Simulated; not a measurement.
# C7H8OSi (SMILES C1=C[C@H]2C=C[Si@H](C=C2)O1): a chain of runs

We compute a point of an energy scan (HF/STO-3G), then a point of an energy scan (HF/STO-3G), then a point of an energy scan (UHF/STO-3G), then a point of an energy scan (UHF/STO-3G), then a point of an energy scan (UHF/STO-3G) of C7H8OSi. 

The calculation is run with an electronic-structure code.

## Step 1: The structure to begin with

C7H8OSi: 17 atoms, total charge 0, spin state singlet. As SMILES, `C1=C[C@H]2C=C[Si@H](C=C2)O1`. Geometry: relaxed at GFN2-xTB.

Some bond lengths: C1–C2 1.327 Å, C2–C3 1.520 Å, C3–C4 1.510 Å, C4–C5 1.328 Å, C5–Si6 1.881 Å, Si6–C7 1.881 Å, C3–C8 1.510 Å, C7–C8 1.328 Å, C1–O9 1.347 Å, Si6–O9 1.655 Å, C1–H10 1.085 Å, C2–H11 1.079 Å, C3–H12 1.093 Å, C4–H13 1.084 Å, C5–H14 1.080 Å, Si6–H15 1.447 Å. Some angles: C1–C2–C3 126.8°, C2–C1–O9 127.9°, C2–C3–C4 108.9°, C2–C3–C8 108.9°, C4–C3–C8 113.4°, C3–C4–C5 122.1°, C4–C5–Si6 113.5°, C5–Si6–C7 99.1°, C5–Si6–O9 105.1°, C7–Si6–O9 105.1°.

## Step 2: A point of an energy scan at HF/STO-3G (held atoms (16, 7), held distance 1.1335 angstrom) (run 1)

input.yaml

```yaml
crystal:
  periodic: [false, false, false]
  atoms:
    - {symbol: C, position_ang: [-0.712480, -1.787710, 0.000000]}
    - {symbol: C, position_ang: [-1.463190, -0.692980, 0.000000]}
    - {symbol: C, position_ang: [-0.974110, 0.746540, -0.000000]}
    - {symbol: C, position_ang: [-0.182880, 0.993460, 1.262520]}
    - {symbol: C, position_ang: [1.043590, 0.513140, 1.431360]}
    - {symbol: Si, position_ang: [1.636060, -0.553320, -0.000000]}
    - {symbol: C, position_ang: [1.043590, 0.513140, -1.431360]}
    - {symbol: C, position_ang: [-0.182880, 0.993460, -1.262520]}
    - {symbol: O, position_ang: [0.632490, -1.869280, -0.000000]}
    - {symbol: H, position_ang: [-1.174010, -2.769640, 0.000000]}
    - {symbol: H, position_ang: [-2.533590, -0.830010, -0.000000]}
    - {symbol: H, position_ang: [-1.852770, 1.397450, -0.000000]}
    - {symbol: H, position_ang: [-0.688340, 1.569390, 2.028920]}
    - {symbol: H, position_ang: [1.581610, 0.700160, 2.348370]}
    - {symbol: H, position_ang: [2.933610, -1.193370, -0.000000]}
    - {symbol: H, position_ang: [1.581610, 0.700160, -2.348370]}
    - {symbol: H, position_ang: [-0.688340, 1.569390, -2.028920]}
basis:
  gaussian:
    orbitals: STO-3G
magnetization:
  spin_polarized: false
  initial_magnetization: 0
hamiltonian:
  xc: hf
relax:
  max_steps: 60
  constraints: [{distance: [15, 6], at: 1.1335}]
```

Started as:

```sh
$ dft run input.yaml --threads 8 --pin off --max-ram 17400MiB --events-out events.jsonl --progress --plain --runs-dir runs
```

Standard output:

```text
Warning: RAYON_NUM_THREADS=8 ignored (pool sized by the plan → 8); use --threads N
The last accepted step is kept in runs//last_step.txt (removed where the run ends without a failure and the disk answers)
[... 78 lines left out ...]
Total energy: -17031.76881118 eV, -625.9059592633 hartree
[... 17 lines left out ...]
Dipole moment:     0.061073     0.208623     0.002113 e Å
```

Run time: 5.7 s. Hardware: 8 threads of Intel Xeon Platinum 8488C (Sapphire Rapids), shared host; peak memory 0.16 GiB.

## Step 3: A point of an energy scan at HF/STO-3G (held atoms (16, 7), held distance 1.3494 angstrom) (run 2)

run.yaml

```yaml
crystal:
  periodic: [false, false, false]
  atoms:
    - {symbol: C, position_ang: [-0.733799, -1.811424, 0.002424]}
    - {symbol: C, position_ang: [-1.483756, -0.722381, 0.002238]}
    - {symbol: C, position_ang: [-0.987515, 0.739390, 0.002061]}
    - {symbol: C, position_ang: [-0.159911, 1.007358, 1.280852]}
    - {symbol: C, position_ang: [1.029994, 0.475577, 1.433500]}
    - {symbol: Si, position_ang: [1.577955, -0.544813, 0.003394]}
    - {symbol: C, position_ang: [1.029075, 0.476469, -1.426887]}
    - {symbol: C, position_ang: [-0.160686, 1.009295, -1.277209]}
    - {symbol: O, position_ang: [0.638588, -1.956624, 0.002395]}
    - {symbol: H, position_ang: [-1.230913, -2.782713, 0.002618]}
    - {symbol: H, position_ang: [-2.554894, -0.856553, 0.002234]}
    - {symbol: H, position_ang: [-1.858967, 1.389200, 0.002936]}
    - {symbol: H, position_ang: [-0.636477, 1.624367, 2.036066]}
    - {symbol: H, position_ang: [1.602464, 0.640363, 2.334046]}
    - {symbol: H, position_ang: [2.936295, -0.964465, 0.003032]}
    - {symbol: H, position_ang: [1.630076, 0.650280, -2.372091]}
    - {symbol: H, position_ang: [-0.637561, 1.626653, -2.031607]}
basis:
  gaussian: {orbitals: STO-3G}
hamiltonian: {xc: hf}
relax: {max_steps: 60, constraints: [{distance: [15, 6], at: 1.3494}]}
```

Started as:

```sh
$ dft run run.yaml --threads 8 --pin off --max-ram 17400MiB --events-out events.jsonl --progress --plain --runs-dir runs
```

Standard output, shortened:

```text
Warning: RAYON_NUM_THREADS=8 ignored (pool sized by the plan → 8); use --threads N
[... 1 set-up line as earlier in the session ...]
[... 64 lines left out ...]
Total energy: -17030.69162353 eV, -625.8663733473 hartree
[... 17 lines left out ...]
Dipole moment:     0.058567     0.197388     0.025046 e Å
```

Wall time 3.9 s (8 threads of Intel Xeon Platinum 8488C (Sapphire Rapids), shared host); peak memory 0.15 GiB.

## Step 4: A point of an energy scan at UHF/STO-3G (held atoms (16, 7), held distance 1.6193 angstrom) (run 3)

input.yaml

```yaml
crystal:
  periodic: [false, false, false]
  atoms:
    - symbol: C
      position_ang: [-0.739239, -1.814329, 0.011801]
    - symbol: C
      position_ang: [-1.488864, -0.725000, 0.010803]
    - symbol: C
      position_ang: [-0.994768, 0.737472, 0.011244]
    - symbol: C
      position_ang: [-0.166242, 1.004993, 1.289922]
    - symbol: C
      position_ang: [1.023415, 0.472826, 1.444222]
    - symbol: Si
      position_ang: [1.574456, -0.551325, 0.017465]
    - symbol: C
      position_ang: [1.017771, 0.474532, -1.409845]
    - symbol: C
      position_ang: [-0.170019, 1.012851, -1.270435]
    - symbol: O
      position_ang: [0.633453, -1.961417, 0.014112]
    - symbol: H
      position_ang: [-1.236945, -2.785277, 0.010495]
    - symbol: H
      position_ang: [-2.559868, -0.860478, 0.007865]
    - symbol: H
      position_ang: [-1.867285, 1.385963, 0.014264]
    - symbol: H
      position_ang: [-0.641586, 1.623231, 2.044987]
    - symbol: H
      position_ang: [1.595261, 0.638612, 2.344957]
    - symbol: H
      position_ang: [2.933261, -0.968699, 0.014878]
    - symbol: H
      position_ang: [1.733913, 0.683842, -2.534216]
    - symbol: H
      position_ang: [-0.646746, 1.632182, -2.022516]
basis:
  gaussian: {orbitals: STO-3G}
magnetization: {spin_polarized: true, initial_magnetization: 0}
hamiltonian: {xc: hf}
relax: {max_steps: 60, constraints: [{distance: [15, 6], at: 1.6193}]}
```

Started as:

```sh
$ dft run input.yaml --threads 8 --pin off --max-ram 17400MiB --events-out events.jsonl --progress --plain --runs-dir runs
```

Standard output, shortened:

```text
Warning: RAYON_NUM_THREADS=8 ignored (pool sized by the plan → 8); use --threads N
[... 1 set-up line as earlier in the session ...]
[... 76 lines left out ...]
Total energy: -17029.09102693 eV, -625.8075525070 hartree
[... 17 lines left out ...]
Dipole moment:     0.041261     0.210098     0.061663 e Å
```

Wall time 8.4 s (8 threads of Intel Xeon Platinum 8488C (Sapphire Rapids), shared host); peak memory 0.21 GiB.

## Step 5: A point of an energy scan at UHF/STO-3G (held atoms (16, 7), held distance 1.9431 angstrom) (run 4)

job.yaml

```yaml
crystal:
  periodic: [false, false, false]
  atoms:
    - {symbol: C, position_ang: [-0.735580, -1.842501, 0.023444]}
    - {symbol: C, position_ang: [-1.508509, -0.721469, 0.020811]}
    - {symbol: C, position_ang: [-1.023773, 0.744688, 0.025119]}
    - {symbol: C, position_ang: [-0.192418, 1.024911, 1.298176]}
    - {symbol: C, position_ang: [1.031395, 0.460016, 1.456417]}
    - {symbol: Si, position_ang: [1.579263, -0.575761, 0.033049]}
    - {symbol: C, position_ang: [1.023792, 0.456648, -1.389893]}
    - {symbol: C, position_ang: [-0.202525, 1.041008, -1.257249]}
    - {symbol: O, position_ang: [0.640360, -1.982981, 0.029949]}
    - {symbol: H, position_ang: [-1.235934, -2.810290, 0.019020]}
    - {symbol: H, position_ang: [-2.578853, -0.869674, 0.012390]}
    - {symbol: H, position_ang: [-1.903722, 1.383561, 0.031982]}
    - {symbol: H, position_ang: [-0.650298, 1.653351, 2.054264]}
    - {symbol: H, position_ang: [1.600311, 0.631764, 2.358595]}
    - {symbol: H, position_ang: [2.940230, -0.985632, 0.034412]}
    - {symbol: H, position_ang: [1.877072, 0.720089, -2.740686]}
    - {symbol: H, position_ang: [-0.660844, 1.672252, -2.009796]}
basis:
  gaussian:
    orbitals: STO-3G
magnetization:
  spin_polarized: true
relax:
  max_steps: 60
  constraints: [{distance: [15, 6], at: 1.9431}]
hamiltonian:
  xc: hf
```

Started as:

```sh
$ dft run job.yaml --threads 8 --pin off --max-ram 17400MiB --events-out events.jsonl --progress --plain --runs-dir runs
```

Standard output, shortened:

```text
Warning: RAYON_NUM_THREADS=8 ignored (pool sized by the plan → 8); use --threads N
[... 1 set-up line as earlier in the session ...]
[... 70 lines left out ...]
Total energy: -17027.95643662 eV, -625.7658570823 hartree
[... 17 lines left out ...]
Dipole moment:     0.038932     0.205065     0.074317 e Å
```

It took 9.6 s on 8 threads of Intel Xeon Platinum 8488C (Sapphire Rapids), shared host; peak memory 0.22 GiB.

## Step 6: A point of an energy scan at UHF/STO-3G (held atoms (16, 7), held distance 2.3749 angstrom) (run 5)

molecule.yaml

```yaml
crystal:
  periodic: [false, false, false]
  atoms:
    - symbol: C
      position_ang: [-0.743309, -1.845471, 0.037026]
    - symbol: C
      position_ang: [-1.517678, -0.724365, 0.034417]
    - symbol: C
      position_ang: [-1.037102, 0.742383, 0.041236]
    - symbol: C
      position_ang: [-0.202962, 1.022326, 1.312701]
    - symbol: C
      position_ang: [1.021628, 0.457055, 1.471627]
    - symbol: Si
      position_ang: [1.573732, -0.581666, 0.050051]
    - symbol: C
      position_ang: [1.011510, 0.449332, -1.366102]
    - symbol: C
      position_ang: [-0.213871, 1.042198, -1.243350]
    - symbol: O
      position_ang: [0.632638, -1.987323, 0.047145]
    - symbol: H
      position_ang: [-1.243897, -2.813068, 0.029678]
    - symbol: H
      position_ang: [-2.587667, -0.875114, 0.021146]
    - symbol: H
      position_ang: [-1.918007, 1.380055, 0.049963]
    - symbol: H
      position_ang: [-0.659109, 1.652009, 2.068817]
    - symbol: H
      position_ang: [1.587530, 0.625994, 2.376296]
    - symbol: H
      position_ang: [2.934594, -0.991736, 0.055139]
    - symbol: H
      position_ang: [2.030308, 0.771863, -2.988958]
    - symbol: H
      position_ang: [-0.668371, 1.675507, -1.996827]
basis:
  gaussian:
    orbitals: STO-3G
magnetization:
  spin_polarized: true
hamiltonian:
  xc: hf
relax:
  max_steps: 60
  constraints: [{distance: [15, 6], at: 2.3749}]
```

Started as:

```sh
$ dft run molecule.yaml --threads 8 --pin off --max-ram 17400MiB --events-out events.jsonl --progress --plain --runs-dir runs
```

Standard output, shortened:

```text
Warning: RAYON_NUM_THREADS=8 ignored (pool sized by the plan → 8); use --threads N
[... 1 set-up line as earlier in the session ...]
[... 77 lines left out ...]
Total energy: -17027.54804811 eV, -625.7508490813 hartree
[... 17 lines left out ...]
Dipole moment:     0.045171     0.205892     0.067901 e Å
```

It took 11 s on 8 threads of Intel Xeon Platinum 8488C (Sapphire Rapids), shared host; peak memory 0.22 GiB.

## Step 7: Outcome

| quantity | value |
| --- | --- |
| run 1, HF/STO-3G: total energy | -625.90596 Eh |
| run 1, HF/STO-3G: dipole moment | 1.04 D |
| run 2, HF/STO-3G: total energy | -625.86637 Eh |
| run 2, HF/STO-3G: dipole moment | 1.00 D |
| run 3, UHF/STO-3G: total energy | -625.80755 Eh |
| run 3, UHF/STO-3G: dipole moment | 1.07 D |
| run 3, UHF/STO-3G: ⟨S²⟩ | 1.422 |
| run 4, UHF/STO-3G: total energy | -625.76586 Eh |
| run 4, UHF/STO-3G: dipole moment | 1.06 D |
| run 4, UHF/STO-3G: ⟨S²⟩ | 1.955 |
| run 5, UHF/STO-3G: total energy | -625.75085 Eh |
| run 5, UHF/STO-3G: ⟨S²⟩ | 2.164 |

**Reading.** Mulliken charges (run 2, HF/STO-3G) run from -0.41 on O9 to +0.97 on Si6; they depend strongly on the basis. ⟨S²⟩ (run 3, UHF/STO-3G) is 1.42 where a pure singlet has 0.00: the reference is spin-contaminated. ⟨S²⟩ (run 4, UHF/STO-3G) is 1.95 where a pure singlet has 0.00: the reference is spin-contaminated. Mulliken charges (run 4, UHF/STO-3G) run from -0.41 on O9 to +0.96 on Si6. ⟨S²⟩ (run 5, UHF/STO-3G) is 2.16 where a pure singlet has 0.00: the reference is spin-contaminated. Mulliken charges (run 5, UHF/STO-3G) run from -0.41 on O9 to +0.95 on Si6.
